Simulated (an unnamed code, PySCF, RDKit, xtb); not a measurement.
**C5H11BSi: which of the isomers drawn lies lowest?**

Which of a sample of isomers of C5H11BSi is the most stable in the gas at 298.15 K, and what are its properties? The sample is small against all isomers, and the most stable one of this formula need not be in it.

Plan: many cheap relaxations first (GFN2-xTB), then density-functional screening, relaxation at B3LYP/def2-SVP, vibrations (at GFN2-xTB) and a final energy. The numbers are computed, not measured.

## 1. Candidates

Isomers were taken from a list of plausible structures; this is a sample, not all of them. That gives 14 candidates.

```csv
label,SMILES,spin
c300,BC(=C=CC)[SiH2]C,singlet
c362,B(C1CC1)[C@@H]1C[SiH2]1,singlet
c426,CC1=C(B[SiH3])CC1,singlet
c434,C=CB[C@@H]1CC[SiH2]1,singlet
c445,B/C(=C/C)[SiH2]C=C,singlet
c474,C#CC[SiH2]B(C)C,singlet
c675,C[C@@H]1CBC=C[SiH2]1,singlet
c696,C#CBC[SiH2]CC,singlet
c727,CC#CB(C)C[SiH3],singlet
c769,B[C@@H]1C[SiH2]C12CC2,singlet
c789,BC#C[C@H](C)C[SiH3],singlet
c805,CB([SiH3])[C@H]1[C@@H]2C[C@@H]21,singlet
c854,B[C@@H]1CC=CC[SiH2]1,singlet
c987,[SiH3]CC1=CBCC1,singlet
```

Candidates are built by distance geometry, with a force field where one applies, in up to four conformers (letters a to d).

## 2. First filter: tight binding

All 42 starts are relaxed the same way. One of them, c789a (taken from a list of plausible isomers, embedded by distance geometry and UFF), in full:

Input file start.xyz:

```xyz
18
c789a
C      0.030122     2.078622    -1.598725
C      0.000386     1.082654    -0.862330
C      0.059609    -0.066860    -0.008176
C     -1.240535    -0.028864     0.873900
C      1.269059    -0.091238     0.908637
B      0.019013     3.295397    -2.501215
Si     2.886933    -0.414228    -0.135941
H     -0.946090     3.932812    -2.705891
H      1.072489     3.679196    -3.010704
H     -0.008260    -0.959001    -0.607786
H     -1.226610     0.901169     1.557238
H     -2.139728    -0.003052     0.291745
H     -1.269146    -0.926517     1.556614
H      1.433027     0.871162     1.458257
H      1.201120    -0.893661     1.662446
H      2.714009    -1.696207    -0.816263
H      4.013169    -0.478964     0.764736
H      3.041312     0.682974    -1.127694
```

The run is started by

```console
xtb start.xyz --gfn 2 --opt
```

Standard output, shortened:

```text
* xtb version 6.7.1
[...]
          :  # basis functions                  45          :
[...]
          :  # electrons                        38          :
[...]
          :  Hamiltonian                  GFN2-xTB          :
[...]
          :  net charge                          0          :
          :  unpaired electrons                  0          :
[...]
   *** convergence criteria satisfied after 13 iterations ***
[...]
   *** GEOMETRY OPTIMIZATION CONVERGED AFTER 12 ITERATIONS ***
[...]
   *** convergence criteria satisfied after 3 iterations ***
[...]
         ::                     SUMMARY                     ::
         :::::::::::::::::::::::::::::::::::::::::::::::::::::
         :: total energy             -19.208449592433 Eh    ::
         :: gradient norm              0.000426295775 Eh/a0 ::
         :: HOMO-LUMO gap              3.303504954904 eV    ::
         ::.................................................::
         :: SCC energy               -19.546036228334 Eh    ::
         :: -> isotropic ES            0.032583481156 Eh    ::
         :: -> anisotropic ES          0.008635868120 Eh    ::
         :: -> anisotropic XC          0.012163092448 Eh    ::
         :: -> dispersion             -0.012363217050 Eh    ::
         :: repulsion energy           0.337586635901 Eh    ::
         :: add. restraining           0.000000000000 Eh    ::
         :: total charge              -0.000000000000 e     ::
         :::::::::::::::::::::::::::::::::::::::::::::::::::::
[...]
        19        2.0000           -0.3848985             -10.4736 (HOMO)
        20                         -0.2634969              -7.1701 (LUMO)
[...]
          | TOTAL ENERGY              -19.208449592433 Eh   |
          | GRADIENT NORM               0.000426295775 Eh/α |
          | HOMO-LUMO GAP               3.303504954904 eV   |
           -------------------------------------------------
[...]
```

## 3. What the search left

42 of the 42 relaxations converged; 7 ended on a minimum already found. 35 distinct structures remain, the lowest 22 here:

```
label  start           SMILES after     spin  energy (kcal/mol)
c987a  drawn        [SiH3]CC1=CBCC1  singlet                0.0
c854a  drawn   B[C@@H]1CC=CC[SiH2]1  singlet                9.5
c854d  drawn   B[C@@H]1CC=CC[SiH2]1  singlet               10.3
c675a  drawn   C[C@@H]1CBC=C[SiH2]1  singlet               15.9
c675b  drawn   C[C@@H]1CBC=C[SiH2]1  singlet               16.0
c426a  drawn      CC1=C(B[SiH3])CC1  singlet               23.7
c426b  drawn      CC1=C(B[SiH3])CC1  singlet               24.3
c769a  drawn  B[C@@H]1C[SiH2]C12CC2  singlet               24.4
c769c  drawn  B[C@@H]1C[SiH2]C12CC2  singlet               25.2
c789a  drawn    BC#C[C@H](C)C[SiH3]  singlet               25.8
c789b  drawn    BC#C[C@H](C)C[SiH3]  singlet               25.8
c789c  drawn    BC#C[C@H](C)C[SiH3]  singlet               25.9
c727b  drawn        CC#CB(C)C[SiH3]  singlet               26.8
c727d  drawn        CC#CB(C)C[SiH3]  singlet               30.1
c727c  drawn        CC#CB(C)C[SiH3]  singlet               30.3
c434d  drawn   C=CB[C@@H]1CC[SiH2]1  singlet               31.3
c434a  drawn   C=CB[C@@H]1CC[SiH2]1  singlet               31.7
c434b  drawn   C=CB[C@@H]1CC[SiH2]1  singlet               31.7
c434c  drawn   C=CB[C@@H]1CC[SiH2]1  singlet               32.4
c300c  drawn       BC(=C=CC)[SiH2]C  singlet               35.3
c300b  drawn       BC(=C=CC)[SiH2]C  singlet               35.7
c300d  drawn       BC(=C=CC)[SiH2]C  singlet               35.9
```

## 4. Screening with a density functional

A choice of the minima (the low ones first, few conformers of a pattern, up to a cap) and the lowest that fell apart get a single point at r2SCAN-D4/def2-SVP on the tight-binding geometry, and one at HF/STO-3G for comparison. The lowest singlets are also tried as triplets at the same geometry (label ending in t). The first, c987a:

Input file input.yaml:

```yaml
basis:
  gaussian:
    orbitals: def2-SVP
crystal:
  periodic: [false, false, false]
  atoms:
    - {symbol: C, position_ang: [-0.174919, 2.535397, -0.220155]}
    - {symbol: C, position_ang: [0.798992, 1.517201, -0.671045]}
    - {symbol: C, position_ang: [2.144403, 1.594217, -0.582373]}
    - {symbol: C, position_ang: [1.571840, -0.606528, -1.550278]}
    - {symbol: C, position_ang: [0.312420, 0.227399, -1.257169]}
    - {symbol: B, position_ang: [2.782542, 0.321086, -1.119471]}
    - {symbol: Si, position_ang: [-0.703685, 2.208011, 1.590278]}
    - {symbol: H, position_ang: [0.475003, 2.250376, 2.454101]}
    - {symbol: H, position_ang: [-1.661687, 3.247357, 1.975046]}
    - {symbol: H, position_ang: [-1.344887, 0.894439, 1.681206]}
    - {symbol: H, position_ang: [0.267792, 3.530882, -0.273848]}
    - {symbol: H, position_ang: [-1.061388, 2.525084, -0.856013]}
    - {symbol: H, position_ang: [2.615642, 2.478931, -0.176098]}
    - {symbol: H, position_ang: [3.916682, 0.056597, -1.209270]}
    - {symbol: H, position_ang: [1.550970, -1.542881, -0.989050]}
    - {symbol: H, position_ang: [1.609649, -0.897790, -2.601426]}
    - {symbol: H, position_ang: [-0.263340, 0.423976, -2.166433]}
    - {symbol: H, position_ang: [-0.362478, -0.272007, -0.556545]}
hamiltonian:
  xc: {name: r2SCAN}
  dispersion: d4
scf:
  lower_state_search: "off"
```

The run is started by

```console
dft run input.yaml --threads 4 --pin off --max-ram 7830MiB --events-out events.jsonl --progress --plain --runs-dir runs
```

Standard output, shortened:

```text
Warning: RAYON_NUM_THREADS=4 ignored (pool sized by the plan → 4); use --threads N
Functional definition: r2SCAN
  name "r2SCAN"
[...]
1778 factors; their error is unknown
[...]
mean field -13906.45230370 eV, -511.0526960289 hartree, gradient 9.1e-6 eV, S^2 0.000000; 0 other end points of the search recorded, 0 dependent functions left out
reference -13906.45231677 eV, -511.0526965093 hartree; 30, 30 occupied and 127, 127 virtual orbitals, 1778 factors
Total energy: -13906.57520415 eV, -511.0572125374 hartree
Checks for a lower state left out: stability, starts, cluster_reference, orbital_swaps, neighbouring_geometries, increment
```

Run time: 2 s. Hardware: 4 threads of Arm Neoverse V1, shared host; peak memory 0.21 GiB.

Relative energies in kcal/mol, each column from its lowest structure that stays in one piece:

| label | SMILES | spin | GFN2-xTB | HF/STO-3G | r2SCAN-D4/def2-SVP |
| --- | --- | --- | --- | --- | --- |
| c987a | [SiH3]CC1=CBCC1 | singlet | 0.0 | 0.7 | 0.0 |
| c675a | C[C@@H]1CBC=C[SiH2]1 | singlet | 15.9 | 0.0 | 3.1 |
| c675b | C[C@@H]1CBC=C[SiH2]1 | singlet | 16.0 | 0.7 | 3.5 |
| c854a | B[C@@H]1CC=CC[SiH2]1 | singlet | 9.5 | 11.1 | 11.6 |
| c854d | B[C@@H]1CC=CC[SiH2]1 | singlet | 10.3 | 12.0 | 12.1 |
| c727b | CC#CB(C)C[SiH3] | singlet | 26.8 | 23.2 | 12.3 |
| c426a | CC1=C(B[SiH3])CC1 | singlet | 23.7 | 43.7 | 37.4 |
| c426b | CC1=C(B[SiH3])CC1 | singlet | 24.3 | 43.2 | 37.9 |
| c769a | B[C@@H]1C[SiH2]C12CC2 | singlet | 24.4 | 38.6 | 42.8 |
| c789a | BC#C[C@H](C)C[SiH3] | singlet | 25.8 | 47.2 | 43.2 |
| c789b | BC#C[C@H](C)C[SiH3] | singlet | 25.8 | 47.6 | 43.5 |
| c769c | B[C@@H]1C[SiH2]C12CC2 | singlet | 25.2 | 38.9 | 45.1 |
| c675at | C[C@@H]1CBC=C[SiH2]1 | triplet | – | – | 80.0 |
| c987at | [SiH3]CC1=CBCC1 | triplet | – | – | 81.7 |

Measured from c987a, GFN2-xTB misplaces c769c by 20 kcal/mol against r2SCAN-D4/def2-SVP, so minima dropped on its energies alone could hide the lowest isomer.

## 5. Relaxing the best candidates

4 candidates are relaxed at B3LYP/def2-SVP (chosen among the lowest in one piece, one conformer a pattern). The first, c987a:

Input file input.yaml:

```yaml
crystal:
  periodic: [false, false, false]
  atoms:
    - symbol: C
      position_ang: [-0.174919, 2.535397, -0.220155]
    - symbol: C
      position_ang: [0.798992, 1.517201, -0.671045]
    - symbol: C
      position_ang: [2.144403, 1.594217, -0.582373]
    - symbol: C
      position_ang: [1.571840, -0.606528, -1.550278]
    - symbol: C
      position_ang: [0.312420, 0.227399, -1.257169]
    - symbol: B
      position_ang: [2.782542, 0.321086, -1.119471]
    - symbol: Si
      position_ang: [-0.703685, 2.208011, 1.590278]
    - symbol: H
      position_ang: [0.475003, 2.250376, 2.454101]
    - symbol: H
      position_ang: [-1.661687, 3.247357, 1.975046]
    - symbol: H
      position_ang: [-1.344887, 0.894439, 1.681206]
    - symbol: H
      position_ang: [0.267792, 3.530882, -0.273848]
    - symbol: H
      position_ang: [-1.061388, 2.525084, -0.856013]
    - symbol: H
      position_ang: [2.615642, 2.478931, -0.176098]
    - symbol: H
      position_ang: [3.916682, 0.056597, -1.209270]
    - symbol: H
      position_ang: [1.550970, -1.542881, -0.989050]
    - symbol: H
      position_ang: [1.609649, -0.897790, -2.601426]
    - symbol: H
      position_ang: [-0.263340, 0.423976, -2.166433]
    - symbol: H
      position_ang: [-0.362478, -0.272007, -0.556545]
basis:
  gaussian: {orbitals: def2-SVP}
hamiltonian: {xc: {name: B3LYP}}
scf: {lower_state_search: "off"}
relax: {f_tol: 0.006}
```

The run is started by

```console
dft run input.yaml --threads 4 --pin off --max-ram 7830MiB --events-out events.jsonl --progress --plain --runs-dir runs
```

Standard output, shortened:

```text
Warning: RAYON_NUM_THREADS=4 ignored (pool sized by the plan → 4); use --threads N
[...]
Functional definition: B3LYP
  name "B3LYP"
[...]
1777 factors; integrals over basis functions are off by at most 4.8e-4 eV
[...]
mean field -13911.84863817 eV, -511.2510076630 hartree, gradient 6.8e-6 eV, S^2 0.000000; 0 other end points of the search recorded, 0 dependent functions left out
[...]
Atom 14 at     1.587683    -1.592267    -1.053455 Å, force     0.000338    -0.000171    -0.000160 eV/Å
Atom 15 at     1.644493    -0.908221    -2.664626 Å, force    -0.000185    -0.000055     0.000429 eV/Å
Atom 16 at    -0.280019     0.435414    -2.182702 Å, force    -0.000197    -0.000002     0.000233 eV/Å
Atom 17 at    -0.381739    -0.303782    -0.594979 Å, force    -0.000045     0.000501     0.000110 eV/Å
Dipole moment:    -0.372376     0.137418    -0.024245 e Å
Checks for a lower state left out: stability, starts, cluster_reference, orbital_swaps, neighbouring_geometries, increment
```

Run time: 34 s. Hardware: 4 threads of Arm Neoverse V1, shared host; peak memory 0.43 GiB.

Energy change by step (eV): 0.0000, -0.0966, -0.1051, -0.1059, -0.1064, -0.1068, -0.1069, -0.1070, -0.1070, -0.1071, -0.1071, -0.1071.

After the run. Some bond lengths: C1–C2 1.496 Å, C2–C3 1.368 Å, C2–C5 1.514 Å, C4–C5 1.545 Å, C3–B6 1.533 Å, C4–B6 1.584 Å, C1–Si7 1.911 Å, Si7–H8 1.490 Å, Si7–H9 1.493 Å, Si7–H10 1.492 Å, C1–H11 1.103 Å, C1–H12 1.104 Å, C3–H13 1.095 Å, B6–H14 1.208 Å, C4–H15 1.106 Å, C4–H16 1.105 Å. Some angles: C1–C2–C3 126.4°, C1–C2–C5 120.2°, C3–C2–C5 113.4°, C2–C1–Si7 113.2°, C2–C3–B6 109.1°, C2–C5–C4 106.4°, C5–C4–B6 104.3°, C3–B6–C4 106.8°, C2–C1–H11 111.1°, C2–C1–H12 111.2°.

## 6. Ranking at B3LYP/def2-SVP

```csv
label,spin,r2SCAN-D4/def2-SVP (kcal/mol),"B3LYP/def2-SVP, relaxed (kcal/mol)",time
c987a,singlet,0.0,0.0,34 s
c675a,singlet,3.1,3.0,29 s
c727b,singlet,12.3,8.6,37 s
c854a,singlet,11.6,11.9,43 s
```

c987a: Some bond lengths: C1–C2 1.496 Å, C2–C3 1.368 Å, C2–C5 1.514 Å, C4–C5 1.545 Å, C3–B6 1.533 Å, C4–B6 1.584 Å, C1–Si7 1.911 Å, Si7–H8 1.490 Å, Si7–H9 1.493 Å, Si7–H10 1.492 Å, C1–H11 1.103 Å, C1–H12 1.104 Å, C3–H13 1.095 Å, B6–H14 1.208 Å, C4–H15 1.106 Å, C4–H16 1.105 Å. Some angles: C1–C2–C3 126.4°, C1–C2–C5 120.2°, C3–C2–C5 113.4°, C2–C1–Si7 113.2°, C2–C3–B6 109.1°, C2–C5–C4 106.4°, C5–C4–B6 104.3°, C3–B6–C4 106.8°, C2–C1–H11 111.1°, C2–C1–H12 111.2°.

c675a: Some bond lengths: C1–C2 1.535 Å, C2–C3 1.546 Å, C4–C5 1.358 Å, C3–B6 1.575 Å, C4–B6 1.558 Å, C2–Si7 1.897 Å, C5–Si7 1.888 Å, C1–H8 1.103 Å, C1–H9 1.103 Å, C1–H10 1.104 Å, C2–H11 1.108 Å, C3–H12 1.107 Å, C3–H13 1.116 Å, B6–H14 1.212 Å, C4–H15 1.100 Å, C5–H16 1.101 Å. Some angles: C1–C2–C3 113.0°, C1–C2–Si7 114.3°, C3–C2–Si7 109.8°, C2–C3–B6 119.3°, C4–C5–Si7 121.6°, C5–C4–B6 123.0°, C3–B6–C4 123.6°, C2–Si7–C5 105.9°, C1–C2–H11 108.0°, C3–C2–H11 107.2°.

c727b: Some bond lengths: C1–C2 1.456 Å, C2–C3 1.223 Å, C3–B6 1.528 Å, C4–B6 1.580 Å, C5–B6 1.570 Å, C5–Si7 1.901 Å, C1–H8 1.103 Å, C1–H9 1.103 Å, C1–H10 1.103 Å, C4–H11 1.101 Å, C4–H12 1.102 Å, C4–H13 1.109 Å, C5–H14 1.103 Å, C5–H15 1.104 Å, Si7–H16 1.493 Å, Si7–H17 1.492 Å. Some angles: C1–C2–C3 179.8°, C2–C3–B6 179.7°, C3–B6–C4 119.5°, C3–B6–C5 119.5°, C4–B6–C5 121.0°, B6–C5–Si7 111.3°, C2–C1–H8 111.2°, C2–C1–H9 110.5°, C2–C1–H10 111.9°, B6–C4–H11 113.6°.

c854a: Some bond lengths: C1–C2 1.553 Å, C2–C3 1.513 Å, C3–C4 1.343 Å, C4–C5 1.508 Å, C1–B6 1.534 Å, C1–Si7 1.942 Å, C5–Si7 1.903 Å, B6–H8 1.211 Å, B6–H9 1.210 Å, C1–H10 1.104 Å, C2–H11 1.102 Å, C2–H12 1.107 Å, C3–H13 1.095 Å, C4–H14 1.096 Å, C5–H15 1.101 Å, C5–H16 1.107 Å. Some angles: C1–C2–C3 114.5°, C2–C1–B6 120.0°, C2–C1–Si7 110.3°, B6–C1–Si7 98.7°, C2–C3–C4 123.2°, C3–C4–C5 122.8°, C4–C5–Si7 111.1°, C1–Si7–C5 104.4°, C1–C2–H11 108.6°, C1–C2–H12 108.6°.

## 7. Are they minima? Harmonic frequencies

The lowest few in one piece go on as finalists. In this search the thermal terms come from GFN2-xTB at its own nearest minimum. The first, c987a:

Input file start.xyz:

```xyz
18
c987a
C     -0.169266     2.529153    -0.193753
C      0.810047     1.501255    -0.664683
C      2.173011     1.579108    -0.580621
C      1.577270    -0.629405    -1.597308
C      0.318805     0.208175    -1.280624
B      2.784068     0.291262    -1.145948
Si    -0.733745     2.258065     1.611585
H      0.422466     2.418303     2.538123
H     -1.779519     3.267286     1.952928
H     -1.309436     0.892216     1.780873
H      0.267533     3.541007    -0.233806
H     -1.078958     2.530922    -0.818953
H      2.665178     2.464030    -0.164335
H      3.955680     0.009226    -1.236257
H      1.587683    -1.592267    -1.053455
H      1.644493    -0.908221    -2.664626
H     -0.280019     0.435414    -2.182702
H     -0.381739    -0.303782    -0.594979
```

The run is started by

```console
xtb start.xyz --gfn 2 --ohess tight
```

Standard output, shortened:

```text
[...]
         ::                     SUMMARY                     ::
         :::::::::::::::::::::::::::::::::::::::::::::::::::::
         :: total energy             -19.249516977429 Eh    ::
         :: gradient norm              0.000103006553 Eh/a0 ::
         :: HOMO-LUMO gap              3.494951729643 eV    ::
         ::.................................................::
         :: SCC energy               -19.537791292007 Eh    ::
         :: -> isotropic ES            0.035428896318 Eh    ::
         :: -> anisotropic ES          0.008096912557 Eh    ::
         :: -> anisotropic XC          0.009956297315 Eh    ::
         :: -> dispersion             -0.013145297723 Eh    ::
         :: repulsion energy           0.288274314578 Eh    ::
         :: add. restraining           0.000000000000 Eh    ::
         :: total charge              -0.000000000000 e     ::
         :::::::::::::::::::::::::::::::::::::::::::::::::::::
[...]
          | TOTAL ENERGY              -19.249516977437 Eh   |
          | TOTAL ENTHALPY            -19.099668894802 Eh   |
          | TOTAL FREE ENERGY         -19.143198133748 Eh   |
          | GRADIENT NORM               0.000102996977 Eh/α |
[...]
```

## 8. Zero-point energy and free-energy terms

As xtb prints them, at 298.15 K, with its own treatment of low modes:

| label | SMILES | spin | lowest mode (cm⁻¹) | zero-point (kcal/mol) | G − E (kcal/mol) |
| --- | --- | --- | --- | --- | --- |
| c987a | [SiH3]CC1=CBCC1 | singlet | 55 | 87.9 | 66.7 |
| c675a | C[C@@H]1CBC=C[SiH2]1 | singlet | 71 | 89.4 | 69.0 |
| c727b | CC#CB(C)C[SiH3] | singlet | 8 | 86.1 | 62.4 |
| c854a | B[C@@H]1CC=CC[SiH2]1 | singlet | 64 | 88.8 | 68.6 |

## 9. Last filter: a higher level

Single points at CCSD(T)/def2-SVP + MP2/def2-TZVPP - MP2/def2-SVP on the refined geometries decide the order.

c987a, CCSD(T)/def2-SVP:

Input file input.yaml:

```yaml
basis:
  gaussian:
    orbitals: def2-SVP
crystal:
  periodic: [false, false, false]
  atoms:
    - {symbol: C, position_ang: [-0.169266, 2.529153, -0.193753]}
    - {symbol: C, position_ang: [0.810047, 1.501255, -0.664683]}
    - {symbol: C, position_ang: [2.173011, 1.579108, -0.580621]}
    - {symbol: C, position_ang: [1.577270, -0.629405, -1.597308]}
    - {symbol: C, position_ang: [0.318805, 0.208175, -1.280624]}
    - {symbol: B, position_ang: [2.784068, 0.291262, -1.145948]}
    - {symbol: Si, position_ang: [-0.733745, 2.258065, 1.611585]}
    - {symbol: H, position_ang: [0.422466, 2.418303, 2.538123]}
    - {symbol: H, position_ang: [-1.779519, 3.267286, 1.952928]}
    - {symbol: H, position_ang: [-1.309436, 0.892216, 1.780873]}
    - {symbol: H, position_ang: [0.267533, 3.541007, -0.233806]}
    - {symbol: H, position_ang: [-1.078958, 2.530922, -0.818953]}
    - {symbol: H, position_ang: [2.665178, 2.464030, -0.164335]}
    - {symbol: H, position_ang: [3.955680, 0.009226, -1.236257]}
    - {symbol: H, position_ang: [1.587683, -1.592267, -1.053455]}
    - {symbol: H, position_ang: [1.644493, -0.908221, -2.664626]}
    - {symbol: H, position_ang: [-0.280019, 0.435414, -2.182702]}
    - {symbol: H, position_ang: [-0.381739, -0.303782, -0.594979]}
correlation:
  method: ccsd_t
  frozen_orbitals: {B: 1, C: 1, H: 0, Si: 5}
```

The run is started by

```console
dft run input.yaml --threads 4 --pin off --max-ram 7830MiB --events-out events.jsonl --progress --plain --runs-dir runs
```

Standard output, shortened:

```text
Warning: RAYON_NUM_THREADS=4 ignored (pool sized by the plan → 4); use --threads N
Functional definition: HF
  name "HF"
[...]
1614 factors; integrals over basis functions are off by at most 1.5e-3 eV
[...]
mean field -13853.35787129 eV, -509.1015116268 hartree, gradient 4.5e-6 eV, S^2 0.000000; 0 other end points of the search recorded, 0 dependent functions left out
11 core orbitals not correlated: weight in the atoms' cores, before any rotation towards them, 1.000 or more for the frozen orbitals, at most 0.000 for the correlated occupied ones
reference -13853.35787129 eV, -509.1015116268 hartree; 19, 19 occupied and 127, 127 virtual orbitals, 1614 factors
second order -23.51072445 eV of doubles, -0.00000000 eV of singles
cycle   1  -24.88302742 eV  change    -1.4e0 eV  update   1.1e-1
[...]
cycle   9  -25.73424091 eV  change   -1.4e-5 eV  update   3.0e-5
perturbative correction -0.92505572 eV, -0.0339951705 hartree
Total energy: -13880.01716792 eV, -510.0812227074 hartree
```

Wall time 37 s (4 threads of Arm Neoverse V1, shared host); peak memory 1.5 GiB.

## 10. c987a at MP2/def2-TZVPP

input.yaml, as its differences from that of step 9:

```diff
@@ -1,4 +1 @@
-basis:
-  gaussian:
-    orbitals: def2-SVP
 crystal:
@@ -24,4 +21,7 @@
     - {symbol: H, position_ang: [-0.381739, -0.303782, -0.594979]}
+basis:
+  gaussian:
+    orbitals: def2-TZVPP
 correlation:
-  method: ccsd_t
+  method: mp2
   frozen_orbitals: {B: 1, C: 1, H: 0, Si: 5}
```

The run is started by

```console
dft run input.yaml --threads 4 --pin off --max-ram 7830MiB --events-out events.jsonl --progress --plain --runs-dir runs
```

Standard output, shortened:

```text
Warning: RAYON_NUM_THREADS=4 ignored (pool sized by the plan → 4); use --threads N
Functional definition: HF
  name "HF"
[...]
2227 factors; integrals over basis functions are off by at most 1.1e-3 eV
[...]
mean field -13862.55275238 eV, -509.4394172741 hartree, gradient 9.5e-6 eV, S^2 0.000000; 0 other end points of the search recorded, 0 dependent functions left out
11 core orbitals not correlated: weight in the atoms' cores, before any rotation towards them, 1.000 or more for the frozen orbitals, at most 0.000 for the correlated occupied ones
reference -13862.55275238 eV, -509.4394172741 hartree; 19, 19 occupied and 352, 352 virtual orbitals, 2227 factors
second order -28.64484651 eV of doubles, -0.00000000 eV of singles
Total energy: -13891.19759888 eV, -510.4920959670 hartree
```

Wall time 11 s (4 threads of Arm Neoverse V1, shared host); peak memory 1.6 GiB.

(Part 1 of 2 ends here.)
